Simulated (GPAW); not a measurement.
Runs of GPAW 26.7.0 on NaLaMnMoO6. The typed cell holds 10 atoms: a = 5.109 Å, b = 5.694 Å, c = 5.920 Å, α = 117.98°, β = 98.89°, γ = 92.48°. The cell was built by a generator and needn't be a form met in nature.

```csv
task,level,cell,k mesh,older calculator (legacy_gpaw),ranks,optimizer,fmax,max steps,mesh quality,gap on the mesh (eV),pressure (GPa),moment (μB),largest force (eV/Å)
single point,PBE+D3(BJ),as given,3 × 3 × 3,-,-,-,-,-,coarse,0.97,-1.6,3.00,0.19
single point,optB88-vdW,as given,3 × 3 × 3,yes,-,-,-,-,coarse,0.98,-,3.00,(b)
single point,PBE+D3,as given,3 × 3 × 3,-,-,-,-,-,coarse,0.97,(c),3.00,0.21
single point,vdW-DF-cx,as given,3 × 3 × 3,-,-,-,-,-,coarse,0.93,-,3.00,(a)
single point,PBE+D4,as given,3 × 3 × 3,-,-,-,-,-,coarse,0.97,-1.6,3.00,(d)
relaxation of cell and atoms,PBE,relaxed,4 × 4 × 4,-,8,BFGS,0.02 eV/Å,60,not flagged,0.85,0.0,3.00,0.02
single point,PBE,as given,3 × 3 × 3,-,-,-,-,-,coarse,0.97,0.4,3.00,0.18
single point,vdW-DF2,as given,3 × 3 × 3,-,-,-,-,-,coarse,1.06,-,3.00,0.65
```

Alike in all rows: potentials or basis GPAW PAW data sets (gpaw-data 1.2.1), pw; spin collinear, ferromagnetic start; cutoff (eV) 800; smearing fermi-dirac 0.05 eV.

Task: Fill in the values left out.

Result: (a) 0.24; (b) 0.27; (c) -0.9; (d) 0.20.

Caveats: some runs use coarse meshes; one-centre terms of the f shell are cut off; spin-orbit coupling is left out, which moves the levels of the heavy elements; a cell with one magnetic atom can't hold antiferromagnetic order, which such compounds often take; an odd mesh through Γ misses points on the zone boundary, where band edges often lie (some runs); the PAW data sets were made with another functional, which shifts forces and pressure a little (some runs); each step starts from the last one's moments, so a moment once lost doesn't come back (some runs); the real-space grid changes only in steps as the cell moves (some runs).

A k mesh can miss the band edges, and the runs leave out spin-orbit coupling on La, Mo.

Not every run made on this cell is shown here.

Time and hardware: 8 timed runs behind this (inputs of 10 atoms) needed 6.7 to 17 min of wall time each (median 11 min), on 1 to 8 threads or MPI ranks of various Arm Neoverse and Intel Xeon processors. Of these: PBE single point, 6.7 min on one thread; optB88-vdW single point, 9.5 min on one thread; PBE+D3 single point, 10 min on one thread; PBE+D4 single point, 11 min on one thread; PBE cell relaxation, 14 min on 8 MPI ranks; vdW-DF-cx single point, 17 min on one thread. The times give a sense of scale, and aren't a controlled comparison. The hosts were shared with other jobs, which can slow a run.
